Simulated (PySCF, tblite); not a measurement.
# C₆H₄N₂: protonation, part 3 of 3

tblite 0.8.0 and PySCF 2.14.0. Atoms count from 0. The steps go on from the part before.

## 22. Single point (C6H4N2): CAM-B3LYP-D3(BJ)/def2-TZVP

Geometry: PBE0-D3(BJ)/def2-SVP.

What the job is given:

```
{"job": {"kind": "sp", "xc": "CAM-B3LYP", "basis": "def2-TZVP", "d3": "d3bj", "grid": 2}, "charge": 0, "multiplicity": 1}
N      3.502301     0.382334    -0.064353
C      2.354808     0.218597    -0.044386
C      0.939989     0.010604    -0.020949
C      0.047454     1.090126     0.011693
C     -1.313872     0.817845     0.031901
C     -1.728019    -0.514928     0.018597
N     -0.886276    -1.545363    -0.011834
C      0.413689    -1.292568    -0.030982
H      0.424297     2.114693     0.020698
H     -2.047867     1.625242     0.057385
H     -2.796130    -0.759293     0.033337
H      1.092779    -2.151579    -0.055976
```

Standard output:

```text
coarse grid: 11120 points
cycle   1  E = -340.4120568690  dE =  1.591e+00  |g| = 5.485e-01  |ddm| = 3.170e+00
cycle   2  E = -340.2881309674  dE =  1.239e-01  |g| = 9.799e-01  |ddm| = 1.868e+00
cycle   3  E = -340.4886935760  dE = -2.006e-01  |g| = 7.009e-02  |ddm| = 1.187e+00
cycle   4  E = -340.4892257971  dE = -5.322e-04  |g| = 5.544e-02  |ddm| = 9.337e-02
cycle   5  E = -340.4898530376  dE = -6.272e-04  |g| = 1.023e-02  |ddm| = 5.989e-02
cycle   6  E = -340.4898715841  dE = -1.855e-05  |g| = 4.264e-03  |ddm| = 1.168e-02
cycle   7  E = -340.4898759870  dE = -4.403e-06  |g| = 1.148e-03  |ddm| = 7.816e-03
final grid: 110720 points
cycle   8  E = -340.4813057035  dE = -3.471e-05  |g| = 3.136e-03  |ddm| = 8.071e-02
cycle   9  E = -340.4813062434  dE = -5.399e-07  |g| = 2.677e-03  |ddm| = 7.256e-03
cycle  10  E = -340.4813079256  dE = -1.682e-06  |g| = 7.238e-04  |ddm| = 2.330e-03
cycle  11  E = -340.4813080227  dE = -9.707e-08  |g| = 3.443e-04  |ddm| = 9.283e-04
cycle  12  E = -340.4813080447  dE = -2.205e-08  |g| = 1.046e-04  |ddm| = 4.178e-04
cycle  13  E = -340.4813080471  dE = -2.352e-09  |g| = 3.640e-05  |ddm| = 9.996e-05
converged SCF energy = -340.4813080471
```

Wall time 20 s (1 thread of Arm Neoverse V1, shared host); peak memory 1.1 GiB.

## 23. Single point (C6H5N2+, N#Cc1ccc[nH+]c1): CAM-B3LYP-D3(BJ)/def2-TZVP

Geometry: PBE0-D3(BJ)/def2-SVP.

What the job is given:

```
{"job": {"kind": "sp", "xc": "CAM-B3LYP", "basis": "def2-TZVP", "d3": "d3bj", "grid": 2}, "charge": 1, "multiplicity": 1}
N      3.532121     0.439541     0.009805
C      2.389190     0.258054    -0.017920
C      0.977231     0.037953    -0.052100
C      0.063608     1.101867     0.050300
C     -1.305328     0.845781     0.012712
C     -1.745125    -0.458941    -0.124943
N     -0.841823    -1.451559    -0.219838
C      0.484341    -1.257121    -0.189546
H      0.435955     2.123429     0.159345
H     -2.033387     1.654927     0.090829
H     -2.798970    -0.741762    -0.162677
H      1.128601    -2.134364    -0.275696
H     -1.183238    -2.408694    -0.321624
```

Standard output:

```text
coarse grid: 11744 points
cycle   1  E = -340.7227426905  dE =  1.999e+00  |g| = 6.053e-01  |ddm| = 3.172e+00
cycle   2  E = -340.5725861113  dE =  1.502e-01  |g| = 1.079e+00  |ddm| = 1.888e+00
cycle   3  E = -340.8338349907  dE = -2.612e-01  |g| = 9.253e-02  |ddm| = 1.345e+00
cycle   4  E = -340.8343734690  dE = -5.385e-04  |g| = 8.704e-02  |ddm| = 1.371e-01
cycle   5  E = -340.8360821278  dE = -1.709e-03  |g| = 1.291e-02  |ddm| = 6.807e-02
cycle   6  E = -340.8361169862  dE = -3.486e-05  |g| = 4.864e-03  |ddm| = 1.557e-02
cycle   7  E = -340.8361227569  dE = -5.771e-06  |g| = 8.270e-04  |ddm| = 7.803e-03
final grid: 116096 points
cycle   8  E = -340.8263894193  dE = -4.066e-05  |g| = 4.189e-03  |ddm| = 8.108e-02
cycle   9  E = -340.8263895443  dE = -1.250e-07  |g| = 4.251e-03  |ddm| = 6.448e-03
cycle  10  E = -340.8263931031  dE = -3.559e-06  |g| = 8.534e-04  |ddm| = 2.620e-03
cycle  11  E = -340.8263932324  dE = -1.293e-07  |g| = 3.944e-04  |ddm| = 8.791e-04
cycle  12  E = -340.8263932593  dE = -2.690e-08  |g| = 1.541e-04  |ddm| = 4.373e-04
cycle  13  E = -340.8263932641  dE = -4.850e-09  |g| = 4.066e-05  |ddm| = 1.202e-04
converged SCF energy = -340.8263932641
```

It took 23 s on 1 thread of Arm Neoverse V1, shared host; peak memory 1.2 GiB.

## 24. Single point (C6H5N2+, [NH+]#Cc1cccnc1): CAM-B3LYP-D3(BJ)/def2-TZVP

Geometry: PBE0-D3(BJ)/def2-SVP.

What the job is given:

```
{"job": {"kind": "sp", "xc": "CAM-B3LYP", "basis": "def2-TZVP", "d3": "d3bj", "grid": 2}, "charge": 1, "multiplicity": 1}
N      3.400982     0.393169    -0.404468
C      2.263779     0.238397    -0.287966
C      0.889947     0.018621    -0.147609
C     -0.016840     1.098090    -0.056938
C     -1.357045     0.788967     0.078885
C     -1.735663    -0.559867     0.118344
N     -0.874961    -1.575184     0.032493
C      0.406554    -1.314439    -0.097617
H      0.330042     2.132930    -0.092858
H     -2.108731     1.576437     0.154314
H     -2.791658    -0.831182     0.225239
H      1.095186    -2.164239    -0.166540
H      4.400330     0.529989    -0.505380
```

Standard output:

```text
coarse grid: 11744 points
cycle   1  E = -340.7382420321  dE =  2.013e+00  |g| = 4.716e-01  |ddm| = 3.216e+00
cycle   2  E = -340.7142377434  dE =  2.400e-02  |g| = 6.284e-01  |ddm| = 1.147e+00
cycle   3  E = -340.8013340130  dE = -8.710e-02  |g| = 1.104e-01  |ddm| = 5.356e-01
cycle   4  E = -340.8033331734  dE = -1.999e-03  |g| = 5.804e-02  |ddm| = 1.029e-01
cycle   5  E = -340.8040076177  dE = -6.744e-04  |g| = 1.506e-02  |ddm| = 3.897e-02
cycle   6  E = -340.8040543336  dE = -4.672e-05  |g| = 5.302e-03  |ddm| = 1.678e-02
cycle   7  E = -340.8040619409  dE = -7.607e-06  |g| = 1.649e-03  |ddm| = 6.322e-03
final grid: 116096 points
cycle   8  E = -340.7945631974  dE = -3.894e-05  |g| = 4.008e-03  |ddm| = 8.672e-02
cycle   9  E = -340.7945639685  dE = -7.710e-07  |g| = 3.545e-03  |ddm| = 7.721e-03
cycle  10  E = -340.7945669046  dE = -2.936e-06  |g| = 6.676e-04  |ddm| = 2.848e-03
cycle  11  E = -340.7945670052  dE = -1.006e-07  |g| = 2.456e-04  |ddm| = 7.667e-04
cycle  12  E = -340.7945670208  dE = -1.557e-08  |g| = 9.306e-05  |ddm| = 3.407e-04
cycle  13  E = -340.7945670233  dE = -2.483e-09  |g| = 2.434e-05  |ddm| = 9.916e-05
converged SCF energy = -340.7945670233
```

Run time: 24 s. Hardware: 1 thread of Arm Neoverse V1, shared host; peak memory 1.2 GiB.

## 25. Protonation: CAM-B3LYP-D3(BJ)/def2-TZVP

This step combines the energies above: geometries from PBE0-D3(BJ)/def2-SVP, zero-point and thermal terms from PBE0-D3(BJ)/def2-SVP.

What the job is given:

```
{"job": {"kind": "pa", "geom": {"xc": "PBE0", "basis": "def2-SVP", "d3": "d3bj", "grid": 1}, "hess": 1, "level": {"xc": "CAM-B3LYP", "basis": "def2-TZVP", "d3": "d3bj"}}, "charge": 0, "multiplicity": 1}
N      3.502301     0.382334    -0.064353
C      2.354808     0.218597    -0.044386
C      0.939989     0.010604    -0.020949
C      0.047454     1.090126     0.011693
C     -1.313872     0.817845     0.031901
C     -1.728019    -0.514928     0.018597
N     -0.886276    -1.545363    -0.011834
C      0.413689    -1.292568    -0.030982
H      0.424297     2.114693     0.020698
H     -2.047867     1.625242     0.057385
H     -2.796130    -0.759293     0.033337
H      1.092779    -2.151579    -0.055976
```

Output (the driver's rows laid out field by field):

```text
protonation site by site, CAM-B3LYP-D3(BJ)/def2-TZVP // PBE0-D3(BJ)/def2-SVP

row 1
  formula                 C6H5N2
  charge                  1
  multiplicity            1
  smiles                  N#Cc1ccc[nH+]c1
  kept                    yes
  pieces                  1
  point_group             Cs
  atom                    6
  element                 N
  electronic              906.02
  enthalpy                875.8
  free_energy             843.97
  share_gas               1.0

row 2
  formula                 C6H5N2
  charge                  1
  multiplicity            1
  smiles                  [NH+]#Cc1cccnc1
  kept                    yes
  pieces                  1
  point_group             Cs
  atom                    0
  element                 N
  electronic              822.46
  enthalpy                798.98
  free_energy             768.71
  share_gas               6.532e-14
```

Run time: 67 s. Hardware: 1 thread of Arm Neoverse V1, shared host; peak memory 1.2 GiB.

Energy given off on adding a proton (kJ/mol, gas phase, 298 K for the thermal columns):

| site | product | electronic | enthalpy | free energy |
| --- | --- | --- | --- | --- |
| N6 | N#Cc1ccc[nH+]c1 | 906.0 | 875.8 | 844.0 |
| N0 | [NH+]#Cc1cccnc1 | 822.5 | 799.0 | 768.7 |

## 26. Outcome

The summary covers parts 1 to 3.

| quantity | value |
| --- | --- |
| strongest single infrared mode (GFN2-xTB) | 2376 cm⁻¹, 197 km/mol |
| zero-point energy (GFN2-xTB) | 52.8 kcal/mol |
| point group | Cs |
| rotational constants (main isotopes) | 5.85, 1.57, 1.24 GHz |
| proton affinity (−ΔH), N6 (wB97X-D3(BJ)/def2-TZVP) | 885.7 kJ/mol |
| proton affinity (−ΔH), N0 (wB97X-D3(BJ)/def2-TZVP) | 806.4 kJ/mol |
| proton affinity (−ΔH), N6 (wB97X-D3(BJ)/6-31+G*) | 875.1 kJ/mol |
| proton affinity (−ΔH), N0 (wB97X-D3(BJ)/6-31+G*) | 789.8 kJ/mol |
| proton affinity (−ΔH), N6 (CAM-B3LYP-D3(BJ)/def2-TZVP) | 875.8 kJ/mol |
| proton affinity (−ΔH), N0 (CAM-B3LYP-D3(BJ)/def2-TZVP) | 799.0 kJ/mol |

**Reading.** No mode is imaginary among the 30: a minimum at this level. The strongest single mode, at 2376 cm⁻¹, moves mainly C1 and N0. Unscaled tight-binding wavenumbers are off by several per cent, some by more. Its intensities can rank the bands wrongly. Over 2 steps the energy fell by 0.041 eV; of the close pairs, C1–C2 changed most, 1.413 to 1.430 Å (PBE0/def2-SVP). At wB97X-D3(BJ)/def2-TZVP the proton affinity (−ΔH) runs from 806.4 kJ/mol (N0) to 885.7 kJ/mol (N6). At wB97X-D3(BJ)/6-31+G* the proton affinity (−ΔH) runs from 789.8 kJ/mol (N0) to 875.1 kJ/mol (N6). At CAM-B3LYP-D3(BJ)/def2-TZVP the proton affinity (−ΔH) runs from 799.0 kJ/mol (N0) to 875.8 kJ/mol (N6).
